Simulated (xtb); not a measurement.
# GFN2-xTB run of C3H6O3P2Ru (Ru(PH3)2(CO)3)

Wanted: a structure relaxation of C3H6O3P2Ru (Ru(PH3)2(CO)3). 

The results are computed with xtb 6.7.1 later snapshot.

8 further runs of the same task are left out: 8 set aside as unsound or not needed.

### 1 Starting point

The species is C3H6O3P2Ru (15 atoms), meant as a singlet with charge 0. SMILES: `[O+]#[C-]->[Ru](<-[PH3])(<-[PH3])(<-[C-]#[O+])<-[C-]#[O+]`. Geometry: a GFN2-xTB relaxation, a rough one for these elements and not checked as a minimum. The run starts from this shape.

Bond lengths: Ru1–P2 2.268 Å, Ru1–P6 2.269 Å, Ru1–C10 1.920 Å, C10–O11 1.150 Å, Ru1–C12 1.919 Å, C12–O13 1.150 Å, Ru1–C14 1.917 Å, C14–O15 1.150 Å, P2–H3 1.392 Å, P2–H4 1.392 Å, P2–H5 1.392 Å, P6–H7 1.392 Å, P6–H8 1.392 Å, P6–H9 1.392 Å. Some angles: P2–Ru1–P6 179.3°, P2–Ru1–C10 90.3°, P2–Ru1–C12 89.9°, P2–Ru1–C14 89.5°, P6–Ru1–C10 90.1°, P6–Ru1–C12 90.4°, P6–Ru1–C14 89.8°, C10–Ru1–C12 119.3°, C10–Ru1–C14 120.0°, C12–Ru1–C14 120.6°.

### 2 A geometry optimisation at GFN2-xTB

struc.tmol reads:

```
$coord
      0.003855041294      0.011943069108     -0.004535342699  ru
     -0.014361918547     -0.011413945793      4.281023357250  p
      1.334184438508      1.732973342588      5.714399520040  h
      0.812166493842     -2.074843695794      5.689360648888  h
     -2.222015566380      0.281795959704      5.680497833364  h
     -0.009013993614     -0.011300562225     -4.291851487944  p
      1.154679353930     -1.905505337766     -5.699546272700  h
      1.033944751828      1.933605565240     -5.721939527277  h
     -2.229839032536     -0.090480086847     -5.698242361674  h
      3.631618974522      0.018746083156     -0.009750986803  c
      5.803840257518      0.022922377892     -0.025265638286  o
     -1.777363009256      3.170110060366      0.010015548461  c
     -2.840617413276      5.064522705781      0.047526612034  o
     -1.803705791433     -3.126910921157      0.002475541223  c
     -2.877334791878     -5.016202408774      0.025832556124  o
$end
```

On the command line:

```
$ xtb --opt vtight --gfn2 -- struc.tmol > run.log 2> xtb.err
```

Log:

```text
* xtb version 6.7.1
[...]
          :  # basis functions                  60          :
[...]
          :  # electrons                        54          :
[...]
          :  Hamiltonian                  GFN2-xTB          :
[...]
          :  net charge                          0          :
          :  unpaired electrons                  0          :
[...]
   *** convergence criteria satisfied after 15 iterations ***
[...]
   *** GEOMETRY OPTIMIZATION CONVERGED AFTER 82 ITERATIONS ***
[...]
   *** convergence criteria satisfied after 3 iterations ***
[...]
         ::                     SUMMARY                     ::
         :::::::::::::::::::::::::::::::::::::::::::::::::::::
         :: total energy             -29.919631932532 Eh    ::
         :: gradient norm              0.000075089765 Eh/a0 ::
         :: HOMO-LUMO gap              2.830584492582 eV    ::
         ::.................................................::
         :: SCC energy               -30.209635054448 Eh    ::
         :: -> isotropic ES           -0.001994810116 Eh    ::
         :: -> anisotropic ES          0.004389856584 Eh    ::
         :: -> anisotropic XC          0.007415721486 Eh    ::
         :: -> dispersion             -0.016504857155 Eh    ::
         :: repulsion energy           0.290003121916 Eh    ::
         :: add. restraining           0.000000000000 Eh    ::
         :: total charge              -0.000000000000 e     ::
         :::::::::::::::::::::::::::::::::::::::::::::::::::::
[...]
        27        2.0000           -0.3669009              -9.9839 (HOMO)
        28                         -0.2628788              -7.1533 (LUMO)
[...]
     #   Z          covCN         q      C6AA      α(0)
     1  44          4.723    -0.460   341.566    39.149
     2  15          3.948    -0.062   163.026    22.936
     3   1          0.977     0.085     1.918     2.164
     4   1          0.977     0.085     1.919     2.165
     5   1          0.977     0.085     1.918     2.164
     6  15          3.949    -0.063   163.048    22.938
     7   1          0.977     0.085     1.918     2.164
     8   1          0.977     0.085     1.918     2.164
     9   1          0.977     0.085     1.918     2.164
    10   6          1.810     0.203    26.379     8.299
    11   8          0.856    -0.179    17.722     5.644
    12   6          1.810     0.203    26.378     8.299
    13   8          0.856    -0.179    17.723     5.644
    14   6          1.809     0.203    26.381     8.300
[...]
     #   Z sym  total        # sym  WBO       # sym  WBO       # sym  WBO
 ---------------------------------------------------------------------------
     1  44      6.956 --    12      1.224    10      1.224    14      1.223
                             6      1.173     2      1.173    13      0.237
                            11      0.237    15      0.236
     2  15      4.196 --     1      1.173     5      0.916     3      0.916
                             4      0.916
     3   1      0.989 --     2      0.916
     4   1      0.989 --     2      0.916
     5   1      0.989 --     2      0.916
     6  15      4.197 --     1      1.173     9      0.916     8      0.916
                             7      0.916
     7   1      0.989 --     6      0.916
     8   1      0.989 --     6      0.916
     9   1      0.989 --     6      0.916
[...]
molecular dipole:
                 x           y           z       tot (Debye)
 q only:        0.000       0.002       0.004
   full:       -0.000       0.000       0.003       0.008
molecular quadrupole (traceless):
[...]
          | TOTAL ENERGY              -29.919631932532 Eh   |
          | GRADIENT NORM               0.000075089765 Eh/α |
          | HOMO-LUMO GAP               2.830584492582 eV   |
           -------------------------------------------------
[...]
```

Standard error:

```text
normal termination of xtb
```

It took 1.6 s on 1 thread of Arm Neoverse N1, shared host.

Step by step:

```tsv
step	energy from the first frame kept (eV)
0	0.0000
4	-0.0006
8	-0.0023
12	-0.0072
16	-0.0192
20	-0.0343
24	-0.0362
28	-0.0372
32	-0.0383
36	-0.0391
40	-0.0313
44	-0.0452
48	-0.0478
52	-0.0520
56	-0.0513
60	-0.0548
64	-0.0554
68	-0.0554
72	-0.0556
76	-0.0557
80	-0.0557
81	-0.0557
```

After the run. Bond lengths: Ru1–P2 2.266 Å, Ru1–P6 2.266 Å, Ru1–C10 1.915 Å, C10–O11 1.149 Å, Ru1–C12 1.914 Å, C12–O13 1.149 Å, Ru1–C14 1.915 Å, C14–O15 1.149 Å, P2–H3 1.392 Å, P2–H4 1.392 Å, P2–H5 1.392 Å, P6–H7 1.392 Å, P6–H8 1.392 Å, P6–H9 1.392 Å. Some angles: P2–Ru1–P6 179.8°, P2–Ru1–C10 90.0°, P2–Ru1–C12 90.0°, P2–Ru1–C14 90.1°, P6–Ru1–C10 90.0°, P6–Ru1–C12 89.9°, P6–Ru1–C14 90.1°, C10–Ru1–C12 120.2°, C10–Ru1–C14 119.9°, C12–Ru1–C14 120.0°.

### 3 Summary of results

Level: GFN2-xTB.

| quantity | value |
| --- | --- |
| total energy at the end | -29.91963 Eh |
| dipole moment | 0.01 D |
| HOMO energy | -9.98 eV |
| LUMO energy | -7.15 eV |
| HOMO–LUMO gap | 2.83 eV |
| dispersion energy | -43.33 kJ/mol |
| mean polarisability (D4 model) | 139.8 bohr³ |

What this shows: At the final geometry: Bond lengths: Ru1–P2 2.266 Å, Ru1–P6 2.266 Å, Ru1–C10 1.915 Å, C10–O11 1.149 Å, Ru1–C12 1.914 Å, C12–O13 1.149 Å, Ru1–C14 1.915 Å, C14–O15 1.149 Å, P2–H3 1.392 Å, P2–H4 1.392 Å, P2–H5 1.392 Å, P6–H7 1.392 Å, P6–H8 1.392 Å, P6–H9 1.392 Å. Some angles: P2–Ru1–P6 179.8°, P2–Ru1–C10 90.0°, P2–Ru1–C12 90.0°, P2–Ru1–C14 90.1°, P6–Ru1–C10 90.0°, P6–Ru1–C12 89.9°, P6–Ru1–C14 90.1°, C10–Ru1–C12 120.2°, C10–Ru1–C14 119.9°, C12–Ru1–C14 120.0°. The optimisation took 82 steps and changed the energy by -0.056 eV. Mulliken charges run from -0.46 on Ru1 to +0.20 on C12.
